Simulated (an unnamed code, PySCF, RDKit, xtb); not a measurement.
# Which structure has the formula ZnNHO?

Given the formula ZnNHO and nothing else, which arrangement of the atoms is the most stable in the gas at 298.15 K, and what are its properties?

The funnel: GFN2-xTB relaxations, single points with a density functional, relaxations at r2SCAN-D4/def2-TZVP, harmonic vibrations, and a last energy at a higher level. All values are calculated.

8 further runs of the same task are left out: 8 set aside as unsound or not needed.

**1. Drawing up candidates**

All bonding patterns within simple valence rules are listed by program: one Lewis structure each, at most two rings and one unusual centre or charged pair. O–O, O–halogen and N–halogen bonds and N–N–N chains are not drawn. That gives 4 candidates.

| label | SMILES | spin |
| --- | --- | --- |
| c086 | [NH]1[O][Zn]1 | singlet |
| c324 | O=[N][ZnH] | singlet |
| c571 | [N-]=[O+][ZnH] | singlet |
| c588 | [N]1=[O+][ZnH-]1 | singlet |

Candidates are built by distance geometry, with a force field where one applies, in up to four conformers (letters a to d). 16 starts with atoms placed at random are added, to find patterns that the rules miss.

**2. Cheap relaxation of all starts**

All 20 starts are relaxed the same way. One of them, c897 (atoms placed at random), in full:

start.xyz

```xyz
4
c897
N     -0.175370     0.247140     1.126230
O      0.205360     0.236230    -0.511800
Zn    -1.666740    -0.211410    -0.346940
H      0.076370    -0.720690     0.916890
```

Launch:

```sh
$ xtb start.xyz --gfn 2 --opt
```

What it wrote, cut to the lines that bear on the results:

```text
* xtb version 6.7.1
[...]
          :  # basis functions                  13          :
[...]
          :  # electrons                        14          :
[...]
          :  Hamiltonian                  GFN2-xTB          :
[...]
          :  net charge                          0          :
          :  unpaired electrons                  0          :
[...]
   *** convergence criteria satisfied after 25 iterations ***
[...]
   *** GEOMETRY OPTIMIZATION CONVERGED AFTER 24 ITERATIONS ***
[...]
   *** convergence criteria satisfied after 3 iterations ***
[...]
         ::                     SUMMARY                     ::
         :::::::::::::::::::::::::::::::::::::::::::::::::::::
         :: total energy              -7.939883922496 Eh    ::
         :: gradient norm              0.000353711663 Eh/a0 ::
         :: HOMO-LUMO gap              1.347358076631 eV    ::
         ::.................................................::
         :: SCC energy                -7.965062286378 Eh    ::
         :: -> isotropic ES            0.037314812409 Eh    ::
         :: -> anisotropic ES         -0.000028274711 Eh    ::
         :: -> anisotropic XC          0.004830412603 Eh    ::
         :: -> dispersion             -0.001749378540 Eh    ::
         :: repulsion energy           0.025178363882 Eh    ::
         :: add. restraining           0.000000000000 Eh    ::
         :: total charge               0.000000000000 e     ::
         :::::::::::::::::::::::::::::::::::::::::::::::::::::
[...]
         7        2.0000           -0.3687032             -10.0329 (HOMO)
         8                         -0.3191887              -8.6856 (LUMO)
[...]
     #   Z          covCN         q      C6AA      α(0)
     1   7          2.505    -0.045    22.166     6.992
     2   8          0.927    -0.315    20.017     6.000
     3  30          0.732     0.224   326.088    43.326
     4   1          0.857     0.136     1.500     1.919
[...]
     #   Z sym  total        # sym  WBO       # sym  WBO       # sym  WBO
 ---------------------------------------------------------------------------
     1   7      3.202 --     2      1.588     4      0.918     3      0.696
     2   8      1.989 --     1      1.588     3      0.363
     3  30      1.086 --     1      0.696     2      0.363
     4   1      0.981 --     1      0.918
 ---------------------------------------------------------------------------
[...]
molecular dipole:
                 x           y           z       tot (Debye)
 q only:       -1.247      -0.616       0.307
   full:       -0.984      -0.779       0.272       3.265
molecular quadrupole (traceless):
[...]
          | TOTAL ENERGY               -7.939883922496 Eh   |
          | GRADIENT NORM               0.000353711663 Eh/α |
          | HOMO-LUMO GAP               1.347358076631 eV   |
           -------------------------------------------------
[...]
```

**3. What the search left**

18 of the 20 relaxations converged; 11 ended on a minimum already found. 7 distinct structures remain:

| label | start | SMILES after | spin | energy (kcal/mol) | note |
| --- | --- | --- | --- | --- | --- |
| c086a | drawn and random | [NH][O][Zn] ‡ | singlet | 0.0 |  |
| c905 | random | [O][NH][Zn] ‡ | singlet | 2.9 |  |
| c432 | random | [OH][N][Zn] ‡ | singlet | 16.6 |  |
| c588a | drawn and random | O=[N][ZnH] | singlet | 21.4 | bonds changed |
| c534 | random | [N-]=[O+][ZnH] | singlet | 35.5 |  |
| c182 | random | [N][Zn][OH] ‡ | singlet | 75.6 |  |
| c858 | random | [N][Zn][OH] ‡ | singlet | 79.4 |  |

‡ marks the bonded skeleton alone, with all bonds drawn single: no Lewis structure was assigned that passes a check against the bond lengths.

**4. Single points on the low minima**

A choice of the minima (the low ones first, few conformers of a pattern, up to a cap) and the lowest that fell apart get a single point at r2SCAN-D4/def2-SVP on the tight-binding geometry, and one at HF/STO-3G for comparison. The lowest singlets are also tried as triplets at the same geometry (label ending in t). The first, c086a:

input.yaml

```yaml
basis:
  gaussian: {orbitals: def2-SVP}
crystal:
  periodic: [false, false, false]
  atoms:
    - {symbol: "N", position_ang: [-0.758067, -0.983086, -1.682056]}
    - {symbol: O, position_ang: [-1.559025, -0.540128, -0.809294]}
    - {symbol: Zn, position_ang: [-2.582574, 1.158787, -0.864142]}
    - {symbol: H, position_ang: [-1.256866, -1.622922, -2.339445]}
hamiltonian: {xc: {name: r2SCAN}, dispersion: d4}
scf: {lower_state_search: off}
```

Launch:

```sh
$ dft run input.yaml --threads 2 --pin off --max-ram 4350MiB --events-out events.jsonl --progress --plain --runs-dir runs
```

What it wrote, cut to the lines that bear on the results:

```text
Warning: RAYON_NUM_THREADS=2 ignored (pool sized by the plan → 2); use --threads N
Functional definition: r2SCAN
  name "r2SCAN"
[...]
731 factors; their error is unknown
[...]
mean field -51957.54226599 eV, -1909.4044601880 hartree, gradient 6.7e-6 eV, S^2 0.000000; 0 other end points of the search recorded, 0 dependent functions left out
reference -51957.54227928 eV, -1909.4044606764 hartree; 23, 23 occupied and 41, 41 virtual orbitals, 731 factors
Total energy: -51957.55730569 eV, -1909.4050128869 hartree
Checks for a lower state left out: stability, starts, cluster_reference, orbital_swaps, neighbouring_geometries, increment
```

Wall time 0.99 s (2 threads of Arm Neoverse V1, shared host).

Relative energies in kcal/mol, each column from its lowest structure that stays in one piece:

| label | SMILES | spin | GFN2-xTB | HF/STO-3G | r2SCAN-D4/def2-SVP |
| --- | --- | --- | --- | --- | --- |
| c905 | [O][NH][Zn] ‡ | singlet | 2.9 | 52.8 | 0.0 |
| c086a | [NH][O][Zn] ‡ | singlet | 0.0 | 57.4 | 5.7 |
| c905t | [O][NH][Zn] ‡ | triplet | – | – | 6.3 |
| c588at | O=[N][ZnH] | triplet | – | – | 8.1 |
| c588a | O=[N][ZnH] | singlet | 21.4 | 14.1 | 14.3 |
| c086at | [NH][O][Zn] ‡ | triplet | – | – | 15.2 |
| c432 | [OH][N][Zn] ‡ | singlet | 16.6 | 0.0 | 26.6 |

‡ marks the bonded skeleton alone, with all bonds drawn single: no Lewis structure was assigned that passes a check against the bond lengths.

**5. Relaxing the best candidates**

6 candidates are relaxed at r2SCAN-D4/def2-TZVP (chosen among the lowest in one piece, with other spins of them). The first, c905:

input.yaml

```yaml
crystal:
  periodic: [false, false, false]
  atoms:
    - {symbol: N, position_ang: [-0.403634, 0.388720, 0.482515]}
    - {symbol: O, position_ang: [-1.412558, -0.186959, 0.018375]}
    - {symbol: Zn, position_ang: [1.313624, 0.175775, -0.678654]}
    - {symbol: H, position_ang: [-0.496931, 1.435404, 0.344184]}
basis:
  gaussian: {orbitals: def2-TZVP}
scf: {lower_state_search: "off"}
hamiltonian: {xc: {name: r2SCAN}, dispersion: d4}
relax: {f_tol: 0.003}
```

Launch:

```sh
$ dft run input.yaml --threads 2 --pin off --max-ram 4350MiB --events-out events.jsonl --progress --plain --runs-dir runs
```

What it wrote:

```text
Warning: RAYON_NUM_THREADS=2 ignored (pool sized by the plan → 2); use --threads N
The last accepted step is kept in runs//last_step.txt (removed where the run ends without a failure and the disk answers)
[... 2 set-up lines as earlier in the session ...]
  parameter k0 = 0.174
  parameter k1 = 0.065
  parameter a1 = 4.9479
  exchange = r2scan_x(k0 = k0, k1 = k1, a1 = a1)
  correlation = r2scan_c
these checks for a lower state are left out or cut short: stability, starts, cluster_reference, orbital_swaps, neighbouring_geometries, increment
810 factors; their error is unknown
mean field evaluation 1: about -51945.9955 eV, gradient 9.2e1 eV
mean field evaluation 2: about -51487.9203 eV, gradient 3.0e2 eV
mean field evaluation 4: about -51946.8788 eV, gradient 9.9e1 eV
mean field evaluation 8: about -51969.3512 eV, gradient 1.9e0 eV
mean field evaluation 16: about -51969.3426 eV, gradient 2.2e-4 eV
mean field -51969.34261743 eV, -1909.8381151051 hartree, gradient 3.0e-6 eV, S^2 0.000000; 0 other end points of the search recorded, 0 dependent functions left out
the calculation of the forces begins
reference -51969.34262700 eV, -1909.8381154565 hartree; 23, 23 occupied and 93, 93 virtual orbitals, 810 factors
relax step   1: F+E_penalty+E_count = -51969.35760590 eV  Δ(F+E_penalty+E_count) = +0.000e0 eV  max|allowed force component| = 7.879e-1 eV/Å  Δτ_max = 0.0000 Å  (22 SCF iters, accepted)
these checks for a lower state are left out or cut short: stability, starts, cluster_reference, orbital_swaps, neighbouring_geometries, increment
810 factors; their error is unknown
mean field evaluation 32: about -51969.3772 eV, gradient 1.4e-4 eV
mean field -51969.37717235 eV, -1909.8393849747 hartree, gradient 1.8e-6 eV, S^2 0.000000; 0 other end points of the search recorded, 0 dependent functions left out
the calculation of the forces begins
reference -51969.37718189 eV, -1909.8393853255 hartree; 23, 23 occupied and 93, 93 virtual orbitals, 810 factors
relax step   2: F+E_penalty+E_count = -51969.39216004 eV  Δ(F+E_penalty+E_count) = -3.455e-2 eV  max|allowed force component| = 1.021e0 eV/Å  Δτ_max = 0.0667 Å  (27 SCF iters, accepted)
these checks for a lower state are left out or cut short: stability, starts, cluster_reference, orbital_swaps, neighbouring_geometries, increment
810 factors; their error is unknown
mean field -51969.39597777 eV, -1909.8400760613 hartree, gradient 4.0e-6 eV, S^2 0.000000; 0 other end points of the search recorded, 0 dependent functions left out
the calculation of the forces begins
reference -51969.39598735 eV, -1909.8400764133 hartree; 23, 23 occupied and 93, 93 virtual orbitals, 810 factors
relax step   3: F+E_penalty+E_count = -51969.41099522 eV  Δ(F+E_penalty+E_count) = -1.884e-2 eV  max|allowed force component| = 6.504e-1 eV/Å  Δτ_max = 0.0288 Å  (25 SCF iters, accepted)
[... 5 lines left out ...]
relax step   4: F+E_penalty+E_count = -51969.42363870 eV  Δ(F+E_penalty+E_count) = -1.264e-2 eV  max|allowed force component| = 7.995e-2 eV/Å  Δτ_max = 0.0499 Å  (24 SCF iters, accepted)
[... 5 lines left out ...]
relax step   5: F+E_penalty+E_count = -51969.42434000 eV  Δ(F+E_penalty+E_count) = -7.013e-4 eV  max|allowed force component| = 5.086e-2 eV/Å  Δτ_max = 0.0157 Å  (25 SCF iters, accepted)
[... 5 lines left out ...]
relax step   6: F+E_penalty+E_count = -51969.42438468 eV  Δ(F+E_penalty+E_count) = -4.469e-5 eV  max|allowed force component| = 1.351e-2 eV/Å  Δτ_max = 0.0017 Å  (25 SCF iters, accepted)
[... 6 lines left out ...]
relax step   7: F+E_penalty+E_count = -51969.42439382 eV  Δ(F+E_penalty+E_count) = -9.131e-6 eV  max|allowed force component| = 5.147e-3 eV/Å  Δτ_max = 0.0012 Å  (26 SCF iters, accepted)
these checks for a lower state are left out or cut short: stability, starts, cluster_reference, orbital_swaps, neighbouring_geometries, increment
810 factors; their error is unknown
mean field -51969.40937031 eV, -1909.8405682280 hartree, gradient 4.7e-6 eV, S^2 0.000000; 0 other end points of the search recorded, 0 dependent functions left out
the calculation of the forces begins
reference -51969.40937995 eV, -1909.8405685824 hartree; 23, 23 occupied and 93, 93 virtual orbitals, 810 factors
relax step   8: F+E_penalty+E_count = -51969.42439508 eV  Δ(F+E_penalty+E_count) = -1.265e-6 eV  max|allowed force component| = 2.718e-3 eV/Å  Δτ_max = 0.0003 Å  (26 SCF iters, accepted)
Total energy: -51969.42440472 eV, -1909.8411207326 hartree
Atom 0 at    -0.452109     0.365913     0.463929 Å, force    -0.001690     0.002718    -0.000372 eV/Å
Atom 1 at    -1.486110    -0.158145     0.075529 Å, force     0.000721    -0.000732    -0.000011 eV/Å
Atom 2 at     1.465203     0.178565    -0.724522 Å, force    -0.000413     0.000131     0.000036 eV/Å
Atom 3 at    -0.526483     1.426607     0.351485 Å, force     0.001382    -0.002117     0.000346 eV/Å
Dipole moment:     0.241866     0.220885     0.022201 e Å
Checks for a lower state left out: stability, starts, cluster_reference, orbital_swaps, neighbouring_geometries, increment
```

It took 15 s on 2 threads of Arm Neoverse V1, shared host.

Energy change by step (eV): 0.0000, -0.0346, -0.0534, -0.0660, -0.0667, -0.0668, -0.0668, -0.0668.

After the run. Bond lengths: N1–O2 1.223 Å, N1–Zn3 2.264 Å, N1–H4 1.069 Å. Angles: O2–N1–Zn3 120.9°, O2–N1–H4 109.5°, Zn3–N1–H4 94.9°.

**6. The relaxed candidates**

| label | spin | r2SCAN-D4/def2-SVP (kcal/mol) | r2SCAN-D4/def2-TZVP, relaxed (kcal/mol) | time | note |
| --- | --- | --- | --- | --- | --- |
| c588at | triplet | 8.1 | 0.0 | 74 s |  |
| c905t | triplet | 6.3 | 9.3 | 56 s |  |
| c905 | singlet | 0.0 | 10.5 | 15 s |  |
| c086a | singlet | 5.7 | 14.5 | 20 s | fell apart ([NH][O].[Zn] ‡) |
| c086at | triplet | 15.2 | 18.0 | 64 s |  |
| c588a | singlet | 14.3 | 19.7 | 25 s |  |

‡ marks the bonded skeleton alone, with all bonds drawn single: no Lewis structure was assigned that passes a check against the bond lengths.

c588at: Bond lengths: N1–O2 1.209 Å, N1–Zn3 1.833 Å, Zn3–H4 1.505 Å. Angles: O2–N1–Zn3 145.0°, N1–Zn3–H4 171.3°.

c905t: Bond lengths: N1–O2 1.263 Å, N1–Zn3 1.990 Å, N1–H4 1.028 Å. Angles: O2–N1–Zn3 122.6°, O2–N1–H4 114.9°, Zn3–N1–H4 122.5°.

c905: Bond lengths: N1–O2 1.223 Å, N1–Zn3 2.264 Å, N1–H4 1.069 Å. Angles: O2–N1–Zn3 120.9°, O2–N1–H4 109.5°, Zn3–N1–H4 94.9°.

c086a: Bond lengths: N1–O2 1.206 Å, N1–H4 1.068 Å. Angles: O2–N1–H4 108.5°.

**7. Vibrations and thermal terms**

The lowest few in one piece go on as finalists (c086a, c086at, c588a drop out). Harmonic vibrations at r2SCAN-D4/def2-TZVP test each finalist and give the zero-point energy and the thermal terms. The first, c588at:

input.yaml

```yaml
crystal:
  periodic: [false, false, false]
  atoms:
    - symbol: N
      position_ang: [-2.401931, -0.943024, -1.031254]
    - symbol: O
      position_ang: [-3.517513, -1.257603, -1.375091]
    - symbol: Zn
      position_ang: [-0.814981, -0.205962, -1.577338]
    - symbol: H
      position_ang: [0.557980, 0.364928, -1.811028]
basis:
  gaussian: {orbitals: def2-TZVP}
total_charge: 0
magnetization: {spin_polarized: true, initial_magnetization: 2}
hamiltonian: {xc: {name: r2SCAN}, dispersion: d4}
scf: {lower_state_search: "off"}
phonons: {}
```

Launch:

```sh
$ dft run input.yaml --threads 2 --pin off --max-ram 4350MiB --events-out events.jsonl --progress --plain --runs-dir runs
```

What it wrote, cut to the lines that bear on the results:

```text
Warning: RAYON_NUM_THREADS=2 ignored (pool sized by the plan → 2); use --threads N
[... 2 set-up lines as earlier in the session ...]
[...]
810 factors; their error is unknown
[...]
mean field -51969.86952425 eV, -1909.8574785734 hartree, gradient 9.8e-6 eV, S^2 2.009470; 0 other end points of the search recorded, 0 dependent functions left out
[...]
reference -51969.86954121 eV, -1909.8574791965 hartree; 24, 22 occupied and 92, 94 virtual orbitals, 810 factors
[...]
810 factors; their error is unknown
[...]
mean field -51969.86927482 eV, -1909.8574694070 hartree, gradient 3.7e-6 eV, S^2 2.009523; 0 other end points of the search recorded, 0 dependent functions left out
[...]
reference -51969.86929176 eV, -1909.8574700294 hartree; 24, 22 occupied and 92, 94 virtual orbitals, 810 factors
[...]
810 factors; their error is unknown
[...]
810 factors; their error is unknown
mean field -51969.86952210 eV, -1909.8574784946 hartree, gradient 1.7e-6 eV, S^2 2.009471; 0 other end points of the search recorded, 0 dependent functions left out
[...]
reference -51969.86953906 eV, -1909.8574791176 hartree; 24, 22 occupied and 92, 94 virtual orbitals, 810 factors
Total energy: -51969.88131939 eV, -1909.8579120368 hartree
Atom 0 at    -2.401931    -0.943024    -1.031254 Å, force     0.000100     0.000069    -0.000117 eV/Å
Atom 1 at    -3.517513    -1.257603    -1.375091 Å, force     0.000646     0.000243    -0.000019 eV/Å
Atom 2 at    -0.814981    -0.205962    -1.577338 Å, force    -0.000666    -0.000290     0.000159 eV/Å
Atom 3 at     0.557980     0.364928    -1.811028 Å, force    -0.000079    -0.000023    -0.000024 eV/Å
Dipole moment:     0.373912     0.161258    -0.084315 e Å
Vibrations: 157.87 412.66 449.62 484.48 1654.74 2008.17 cm⁻¹, zero-point energy 0.320347 eV
Checks for a lower state left out: stability, starts, cluster_reference, orbital_swaps, neighbouring_geometries, increment
```

Run time: 44 s. Hardware: 2 threads of Arm Neoverse V1, shared host.

**8. Zero-point energy and free-energy terms**

At 298.15 K and 1 atm, ideal gas, rigid rotor and harmonic oscillator:

| label | SMILES | spin | point group | lowest mode (cm⁻¹) | zero-point (kcal/mol) | G − E (kcal/mol) |
| --- | --- | --- | --- | --- | --- | --- |
| c588at | O=[N][ZnH] | triplet | Cs | 158 | 7.4 | -9.8 |
| c905t | [O][NH][Zn] ‡ | triplet | Cs | 184 | 10.0 | -7.5 |
| c905 | [O][NH][Zn] ‡ | singlet | C1 | 134 | 9.6 | -8.0 |

Chiral structures get −RT ln 2 for their mirror image.

‡ marks the bonded skeleton alone, with all bonds drawn single: no Lewis structure was assigned that passes a check against the bond lengths.

**9. The final energy**

Single points at CCSD(T)/def2-TZVPP on the refined geometries decide the order.

c588at, CCSD(T)/def2-TZVPP:

input.yaml

```yaml
basis:
  gaussian: {orbitals: def2-TZVPP}
crystal:
  periodic: [false, false, false]
  atoms:
    - {symbol: N, position_ang: [-2.401931, -0.943024, -1.031254]}
    - {symbol: O, position_ang: [-3.517513, -1.257603, -1.375091]}
    - {symbol: Zn, position_ang: [-0.814981, -0.205962, -1.577338]}
    - {symbol: H, position_ang: [0.557980, 0.364928, -1.811028]}
magnetization: {spin_polarized: true, initial_magnetization: 2}
correlation: {method: ccsd_t, frozen_orbitals: {"N": 1, Zn: 5, O: 1, H: 0}}
scf: {omitted_lower_state_checks: [cluster_reference]}
```

Launch:

```sh
$ dft run input.yaml --threads 2 --pin off --max-ram 4350MiB --events-out events.jsonl --progress --plain --runs-dir runs
```

What it wrote, cut to the lines that bear on the results:

```text
Warning: RAYON_NUM_THREADS=2 ignored (pool sized by the plan → 2); use --threads N
Functional definition: HF
  name "HF"
[...]
933 factors; integrals over basis functions are off by at most 1.3e-3 eV
[...]
mean field -51910.30832109 eV, -1907.6686447295 hartree, gradient 5.3e-6 eV, S^2 2.041343; 0 other end points of the search recorded, 0 dependent functions left out
7 core orbitals not correlated: weight in the atoms' cores, before any rotation towards them, 1.000 or more for the frozen orbitals, at most 0.000 for the correlated occupied ones
reference -51910.30832109 eV, -1907.6686447295 hartree; 17, 15 occupied and 116, 118 virtual orbitals, 933 factors
second order -33.57428784 eV of doubles, -0.00000000 eV of singles
cycle   1  -30.08126232 eV  change     3.5e0 eV  update   1.6e-1
[...]
cycle  13  -31.62988466 eV  change   -2.4e-5 eV  update   1.3e-5
perturbative correction -0.95702227 eV, -0.0351699196 hartree
Total energy: -51942.89522802 eV, -1908.8661914710 hartree
Checks for a lower state left out: cluster_reference
```

Wall time 57 s (2 threads of Arm Neoverse V1, shared host); peak memory 1.6 GiB.

**10. c905t at CCSD(T)/def2-TZVPP**

input.yaml

```yaml
crystal:
  periodic: [false, false, false]
  atoms:
    - symbol: N
      position_ang: [-0.401198, 0.542912, 0.127175]
    - symbol: O
      position_ang: [-1.381031, -0.254539, 0.121790]
    - symbol: Zn
      position_ang: [1.371097, 0.067421, -0.641682]
    - symbol: H
      position_ang: [-0.588367, 1.457146, 0.559138]
basis:
  gaussian:
    orbitals: def2-TZVPP
magnetization:
  spin_polarized: true
  initial_magnetization: 2
correlation:
  method: ccsd_t
  frozen_orbitals: {"N": 1, Zn: 5, O: 1, H: 0}
scf:
  omitted_lower_state_checks: [cluster_reference]
```

Launch:

```sh
$ dft run input.yaml --threads 2 --pin off --max-ram 4350MiB --events-out events.jsonl --progress --plain --runs-dir runs
```

What it wrote, cut to the lines that bear on the results:

```text
Warning: RAYON_NUM_THREADS=2 ignored (pool sized by the plan → 2); use --threads N
[... 2 set-up lines as earlier in the session ...]
[...]
935 factors; integrals over basis functions are off by at most 1.1e-3 eV
[...]
mean field -51909.99383363 eV, -1907.6570875282 hartree, gradient 3.4e-6 eV, S^2 2.031201; 0 other end points of the search recorded, 0 dependent functions left out
7 core orbitals not correlated: weight in the atoms' cores, before any rotation towards them, 1.000 or more for the frozen orbitals, at most 0.000 for the correlated occupied ones
reference -51909.99383363 eV, -1907.6570875282 hartree; 17, 15 occupied and 116, 118 virtual orbitals, 935 factors
second order -33.32737414 eV of doubles, -0.00000000 eV of singles
cycle   1  -30.02898444 eV  change     3.3e0 eV  update   1.6e-1
[...]
cycle  16  -31.49896878 eV  change    8.3e-6 eV  update   8.8e-6
perturbative correction -0.94126106 eV, -0.0345907059 hartree
Total energy: -51942.43406347 eV, -1908.8492439861 hartree
Checks for a lower state left out: cluster_reference
```

Wall time 63 s (2 threads of Arm Neoverse V1, shared host); peak memory 1.6 GiB.

For c905 the log finds that unrestricted Hartree-Fock orbitals lie lower, a sign to watch the closed-shell reference there.

(Continued in part 2 of 2.)
